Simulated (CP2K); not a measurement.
# C3H6FSi+ (SMILES C=C(F)[SiH+]C) at PM3, part 2 of 2

CP2K 2026.2. Earlier steps stand in the parts before.

## (3) The distorted shape at the same level

File molecule.xyz:

```xyz
11

C      0.118816     1.885026     0.507872
C      0.201822     1.295757    -0.792726
F      0.329197     1.721913    -1.883492
Si     0.090440    -0.806203    -0.851663
C     -0.213496    -1.706684     0.594953
H     -0.227863     1.391010     1.514832
H      0.099391     2.987175     0.486878
H      0.088365    -1.221807    -2.207770
H     -0.324432    -2.850197     0.540139
H      0.531668    -1.604053     1.355725
H     -1.180858    -1.445306     1.164923
```

File mol.inp:

```
&GLOBAL
  PROJECT_NAME mol
  RUN_TYPE ENERGY
  PRINT_LEVEL MEDIUM
&END GLOBAL
&FORCE_EVAL
  METHOD QS
  &DFT
    CHARGE 1
    &QS
      METHOD PM3
      EPS_DEFAULT 1.0E-10
      &SE
        &COULOMB
          CUTOFF [angstrom] 50
          RC_RANGE [angstrom] 0
        &END COULOMB
        &EXCHANGE
          CUTOFF [angstrom] 50
          RC_RANGE [angstrom] 0
        &END EXCHANGE
      &END SE
    &END QS
    &POISSON
      PERIODIC NONE
      POISSON_SOLVER ANALYTIC
    &END POISSON
    &SCF
      SCF_GUESS ATOMIC
      EPS_SCF 1.0E-06
      MAX_SCF 80
      ADDED_MOS 4
      &DIAGONALIZATION
        ALGORITHM STANDARD
      &END DIAGONALIZATION
      &MIXING
        METHOD DIRECT_P_MIXING
        ALPHA 0.4
      &END MIXING
    &END SCF
    &PRINT
      &MOMENTS
        PERIODIC F
        REFERENCE COM
        MAX_MOMENT 1
      &END MOMENTS
      &MO ON
        ENERGIES T
        OCCUPATION_NUMBERS T
        NDIGITS 6
        &EACH
          QS_SCF 0
        &END EACH
        ADD_LAST NUMERIC
      &END MO
      &HIRSHFELD OFF
      &END HIRSHFELD
    &END PRINT
  &END DFT
  &SUBSYS
    &CELL
      ABC 17.7 21.8 19.7
      PERIODIC NONE
    &END CELL
    &TOPOLOGY
      COORD_FILE_NAME molecule.xyz
      COORD_FILE_FORMAT XYZ
      &CENTER_COORDINATES
      &END CENTER_COORDINATES
    &END TOPOLOGY
  &END SUBSYS
&END FORCE_EVAL
```

Command:

```bash
OMP_NUM_THREADS=1 cp2k.psmp mol.inp > mol.out
```

Output:

```text
CP2K| version string:                                       CP2K version 2026.2
 CP2K| Input file name                                                   mol.inp

 GLOBAL| Basis set file name                                           BASIS_SET
 GLOBAL| Potential file name                                           POTENTIAL
 GLOBAL| Coordinate file name                                       molecule.xyz
 GLOBAL| Method name                                                        CP2K
 GLOBAL| Project name                                                        mol
 GLOBAL| Run type                                                         ENERGY
 GLOBAL| FFT library                                                       FFTW3
 GLOBAL| Diagonalization library                                       ScaLAPACK
 GLOBAL| Global print level                                               MEDIUM
 GLOBAL| Total number of message passing processes                             1
 GLOBAL| Number of threads for this process                                    1
 GLOBAL| CPU model name           Intel(R) Xeon(R) Platinum 8259CL CPU @ 2.50GHz

 CELL| Volume [angstrom^3]:                                          7601.442000
 CELL| Vector a [angstrom]:      17.700     0.000     0.000   |a| =    17.700000
 CELL| Vector b [angstrom]:       0.000    21.800     0.000   |b| =    21.800000
 CELL| Vector c [angstrom]:       0.000     0.000    19.700   |c| =    19.700000
 CELL| Angle (b,c), alpha [degree]:                                    90.000000
 CELL| Angle (a,c), beta  [degree]:                                    90.000000
 CELL| Angle (a,b), gamma [degree]:                                    90.000000
 CELL| Numerically orthorhombic:                                             YES
 CELL| Periodicity                                                          NONE

 GENERATE|  Preliminary Number of Bonds generated:                             0
 GENERATE|  Achieved consistency in connectivity generation.

                                   2008 - 2015

 SEMIEMPIRICAL|                             Coulomb Integral cutoff/taper values
 SEMIEMPIRICAL| Cutoff [a.u.]                                             94.486
 SEMIEMPIRICAL| Taper  [a.u.]                                             94.486
 SEMIEMPIRICAL| Range  [a.u.]                                              0.000

 SEMIEMPIRICAL|                            Exchange Integral cutoff/taper values
 SEMIEMPIRICAL| Cutoff [a.u.]                                             94.486
 SEMIEMPIRICAL| Taper  [a.u.]                                             94.486
 SEMIEMPIRICAL| Range  [a.u.]                                              0.000

 ATOMIC KIND INFORMATION

  1. Atomic kind: C                                     Number of atoms:       3

     Orbital Basis Set                                             Carbon_STO-6G

       Number of orbital shell sets:                                           2
       Number of orbital shells:                                               2
       Number of primitive Cartesian functions:                               12
       Number of Cartesian basis functions:                                    4
       Number of spherical basis functions:                                    4
       Norm type:                                                              2

     AE Potential information for                                         Carbon
       Gaussian exponent of the core charge distribution:               3.373250
       Electronic configuration (s p d ...):                       2   2   0   0

  2. Atomic kind: F                                     Number of atoms:       1

     Orbital Basis Set                                           Fluorine_STO-6G

       Number of orbital shell sets:                                           2
       Number of orbital shells:                                               2
       Number of primitive Cartesian functions:                               12
       Number of Cartesian basis functions:                                    4
       Number of spherical basis functions:                                    4
       Norm type:                                                              2

     AE Potential information for                                       Fluorine
       Gaussian exponent of the core charge distribution:               3.858025
       Electronic configuration (s p d ...):                       2   5   0   0

  3. Atomic kind: Si                                    Number of atoms:       1

     Orbital Basis Set                                            Silicon_STO-6G

       Number of orbital shell sets:                                           2
       Number of orbital shells:                                               2
       Number of primitive Cartesian functions:                               12
       Number of Cartesian basis functions:                                    4
       Number of spherical basis functions:                                    4
       Norm type:                                                              2

     AE Potential information for                                        Silicon
       Gaussian exponent of the core charge distribution:               1.623245
       Electronic configuration (s p d ...):                       2   2   0   0

  4. Atomic kind: H                                     Number of atoms:       6

     Orbital Basis Set                                           Hydrogen_STO-6G

       Number of orbital shell sets:                                           1
       Number of orbital shells:                                               1
       Number of primitive Cartesian functions:                                6
       Number of Cartesian basis functions:                                    1
       Number of spherical basis functions:                                    1
       Norm type:                                                              2

     AE Potential information for                                       Hydrogen
       Gaussian exponent of the core charge distribution:              12.500000
       Electronic configuration (s p d ...):                       1   0   0   0

 MOLECULE KIND INFORMATION

 All atoms are their own molecule, skipping detailed information

 TOTAL NUMBERS AND MAXIMUM NUMBERS

  Total number of            - Atomic kinds:                                   4
                             - Atoms:                                         11
                             - Shell sets:                                    16
                             - Shells:                                        16
                             - Primitive Cartesian functions:                 96
                             - Cartesian basis functions:                     26
                             - Spherical basis functions:                     26

  Maximum angular momentum of the orbital basis functions:                     1

 MODULE QUICKSTEP: ATOMIC COORDINATES IN ANGSTROM

   Atom Kind Element         X             Y             Z       Z(eff)     Mass
      1    1 C     6      9.293411     12.716537     10.704341   4.0000  12.0107
      2    1 C     6      9.376417     12.127268      9.403743   4.0000  12.0107
      3    2 F     9      9.503792     12.553424      8.312977   7.0000  18.9984
      4    3 Si   14      9.265035     10.025308      9.344806   4.0000  28.0855
      5    1 C     6      8.961099      9.124827     10.791422   4.0000  12.0107
      6    4 H     1      8.946732     12.222521     11.711301   1.0000   1.0079
      7    4 H     1      9.273986     13.818686     10.683347   1.0000   1.0079
      8    4 H     1      9.262960      9.609704      7.988699   1.0000   1.0079
      9    4 H     1      8.850163      7.981314     10.736608   1.0000   1.0079
     10    4 H     1      9.706263      9.227458     11.552194   1.0000   1.0079
     11    4 H     1      7.993737      9.386205     11.361392   1.0000   1.0079

 SCF PARAMETERS         Density guess:                                    ATOMIC
                        --------------------------------------------------------
                        max_scf:                                              80
                        max_scf_history:                                       0
                        max_diis:                                              4
                        --------------------------------------------------------
                        eps_scf:                                        1.00E-06
                        eps_scf_history:                                0.00E+00
                        eps_diis:                                       1.00E-01
                        eps_eigval:                                     1.00E-05
                        --------------------------------------------------------
                        level_shift [a.u.]:                             0.000000
                        added MOs                                         4    0
                        --------------------------------------------------------
                        Mixing method:                           DIRECT_P_MIXING
                        --------------------------------------------------------
                        No outer SCF

 PW_GRID| Information for grid number                                          1
 PW_GRID| Cutoff [a.u.]                                                      1.0
 PW_GRID| spherical cutoff:                                                   NO
 PW_GRID|   Bounds   1             -7       7                Points:          15
 PW_GRID|   Bounds   2            -10       9                Points:          20
 PW_GRID|   Bounds   3             -9       8                Points:          18
 PW_GRID| Volume element (a.u.^3)   9.499         Volume (a.u.^3)     51297.0739
 PW_GRID| Grid span                                                    FULLSPACE

 POISSON| Solver                                                        ANALYTIC
 POISSON| Periodicity                                                       NONE

 Extrapolation method: initial_guess

 Number of electrons:                                                         28
 Number of occupied orbitals:                                                 14
 Number of molecular orbitals:                                                18

 Number of orbital functions:                                                 26
 Number of independent orbital functions:                                     26

 SCF WAVEFUNCTION OPTIMIZATION

  Step     Update method      Time    Convergence         Total energy    Change
  ------------------------------------------------------------------------------
     1 P_Mix/Diag. 0.40E+00    0.0     0.91591824       -28.1626350853 -2.82E+01
     2 P_Mix/Diag. 0.40E+00    0.0     0.52960020       -30.3580040932 -2.20E+00
     3 P_Mix/Diag. 0.40E+00    0.0     0.31597531       -31.9828960032 -1.62E+00
     4 P_Mix/Diag. 0.40E+00    0.0     0.19229814       -33.0758920817 -1.09E+00
     5 P_Mix/Diag. 0.40E+00    0.0     0.11680744       -33.7768575759 -7.01E-01
     6 P_Mix/Diag. 0.40E+00    0.0     0.07464287       -34.2148914960 -4.38E-01
     7 DIIS/Diag.  0.70E-02    0.0     0.07186941       -34.4845897466 -2.70E-01
     8 DIIS/Diag.  0.83E-03    0.0     0.00311543       -34.9017549416 -4.17E-01
     9 DIIS/Diag.  0.88E-03    0.0     0.01664943       -34.9017474857  7.46E-06
    10 DIIS/Diag.  0.46E-02    0.0     0.01448408       -34.9014199993  3.27E-04
    11 DIIS/Diag.  0.26E-02    0.0     0.00639340       -34.9017152463 -2.95E-04
    12 DIIS/Diag.  0.17E-03    0.0     0.00115576       -34.9017708542 -5.56E-05
    13 DIIS/Diag.  0.67E-04    0.0     0.00031632       -34.9017716526 -7.98E-07
    14 DIIS/Diag.  0.19E-04    0.0     0.00006005       -34.9017717284 -7.58E-08
    15 DIIS/Diag.  0.54E-05    0.0     0.00002939       -34.9017717371 -8.67E-09
    16 DIIS/Diag.  0.19E-05    0.0     0.00000737       -34.9017717381 -1.02E-09
    17 DIIS/Diag.  0.89E-06    0.0     0.00000594       -34.9017717382 -7.41E-11
    18 DIIS/Diag.  0.17E-06    0.0     0.00000051       -34.9017717382 -2.35E-11

  *** SCF run converged in    18 steps ***

  Core-core repulsion energy [eV]:                           1817.21974677128242
  Core Hamiltonian energy [eV]:                             -1502.79392213363531
  Two-electron integral energy [eV]:                        -2528.30266535956980
  Electronic energy [eV]:                                   -2766.94525481342043

  Total energy [eV]:                                         -949.72550804213779

  Atomic reference energy [eV]:                               958.74205458973984
  Heat of formation [kcal/mol]:                               207.92651941349931

 MO| EIGENVALUES AND OCCUPATION NUMBERS
 MO|
 MO|  Index      Eigenvalue [a.u.]        Eigenvalue [eV]             Occupation
 MO|      1              -1.360758             -37.028095               2.000000
 MO|      2              -1.253536             -34.110461               2.000000
 MO|      3              -1.122089             -30.533582               2.000000
 MO|      4              -0.867330             -23.601237               2.000000
 MO|      5              -0.844301             -22.974593               2.000000
 MO|      6              -0.836457             -22.761144               2.000000
 MO|      7              -0.775958             -21.114902               2.000000
 MO|      8              -0.711411             -19.358484               2.000000
 MO|      9              -0.683342             -18.594687               2.000000
 MO|     10              -0.681022             -18.531558               2.000000
 MO|     11              -0.651372             -17.724737               2.000000
 MO|     12              -0.625831             -17.029727               2.000000
 MO|     13              -0.537221             -14.618524               2.000000
 MO|     14              -0.502572             -13.675675               2.000000
 MO|     15              -0.260588              -7.090967               0.000000
 MO|     16              -0.186224              -5.067421               0.000000
 MO|     17              -0.136126              -3.704172               0.000000
 MO|     18              -0.129160              -3.514619               0.000000
 MO| Sum:                                                              28.000000
 MO| E(Fermi):           -0.502572 a.u.        -13.675675 eV
 MO| Band gap:            0.241984 a.u.          6.584708 eV

 POPULATION ANALYSIS

  # Atom   Element   Kind        Atomic population                    Net charge
       1      C         1                 4.120824                     -0.120824
       2      C         1                 4.121906                     -0.121906
       5      C         1                 4.393053                     -0.393053
       3      F         2                 6.979545                      0.020455
       4      Si        3                 2.870853                      1.129147
       6      H         4                 0.871844                      0.128156
       7      H         4                 0.899199                      0.100801
       8      H         4                 1.093391                     -0.093391
       9      H         4                 0.892074                      0.107926
      10      H         4                 0.886841                      0.113159
      11      H         4                 0.870469                      0.129531
 # Total charge                          28.000000                      1.000000

 SE_DIPOLE| Dipole type                                             non-periodic
 SE_DIPOLE| Moment [a.u.]           0.19409724       1.94833942      -0.68781636
 SE_DIPOLE| Moment [Debye]          0.49334593       4.95218438      -1.74825463
 SE_DIPOLE| Derivative [a.u.]       0.00000000       0.00000000       0.00000000

 ENERGY| Total FORCE_EVAL ( QS ) energy [hartree]            -34.901771738202555

 MEMORY| Estimated peak process memory [MiB]                                 187

 -------------------------------------------------------------------------------
 ----                             MULTIGRID INFO                            ----
 -------------------------------------------------------------------------------
 total grid count     :          1806              cutoff [a.u.]            1.00

 -------------------------------------------------------------------------------
 -                                                                             -
 -                                T I M I N G                                  -
 -                                                                             -
 -------------------------------------------------------------------------------
 SUBROUTINE                       CALLS  ASD         SELF TIME        TOTAL TIME
                                MAXIMUM       AVERAGE  MAXIMUM  AVERAGE  MAXIMUM
 CP2K                                 1  1.0    0.008    0.008    0.102    0.102
 qs_energies                          1  2.0    0.000    0.000    0.079    0.079
 scf_env_do_scf                       1  3.0    0.000    0.000    0.076    0.076
 scf_env_do_scf_inner_loop           18  4.0    0.002    0.002    0.076    0.076
 qs_scf_new_mos                      18  5.0    0.000    0.000    0.056    0.056
 calculate_dm_sparse                 18  6.0    0.000    0.000    0.031    0.031
 cp_dbcsr_plus_fm_fm_t               18  7.0    0.000    0.000    0.030    0.030
 dbcsr_multiply_generic              18  8.0    0.001    0.001    0.022    0.022
 qs_ks_update_qs_env                 18  5.0    0.000    0.000    0.016    0.016
 rebuild_ks_matrix                   18  6.0    0.000    0.000    0.015    0.015
 build_se_fock_matrix                18  7.0    0.000    0.000    0.015    0.015
 make_m2s                            36  9.0    0.001    0.001    0.012    0.012
 build_fock_matrix_coulomb           18  8.0    0.004    0.004    0.011    0.011
 dbcsr_complete_redistribute         54  8.3    0.004    0.004    0.010    0.010
 eigensolver_simple                  18  6.0    0.001    0.001    0.010    0.010
 -------------------------------------------------------------------------------

 -------------------------------------------------------------------------------
```

It took 1.3 s on 1 thread of Intel Xeon Platinum 8259CL at 2.50GHz (Skylake/Cascade Lake), shared host; peak memory 0.19 GiB.

## (4) What came out

This closing draws on all 2 parts.

Level: PM3.

```
                              quantity           value
             first shape: total energy    -34.97975 Eh
              first shape: HOMO energy       -14.92 eV
              first shape: LUMO energy        -7.20 eV
            first shape: HOMO–LUMO gap         7.72 eV
        first shape: heat of formation  159.0 kcal/mol
         distorted shape: total energy    -34.90177 Eh
          distorted shape: HOMO energy       -13.68 eV
          distorted shape: LUMO energy        -7.09 eV
        distorted shape: HOMO–LUMO gap         6.58 eV
    distorted shape: heat of formation  207.9 kcal/mol
energy change with the atoms displaced        2.122 eV
```

**Reading.** With the atoms displaced the energy rises by 2.12 eV (205 kJ/mol). The first shape isn't relaxed at this level, so the change isn't measured from a minimum.
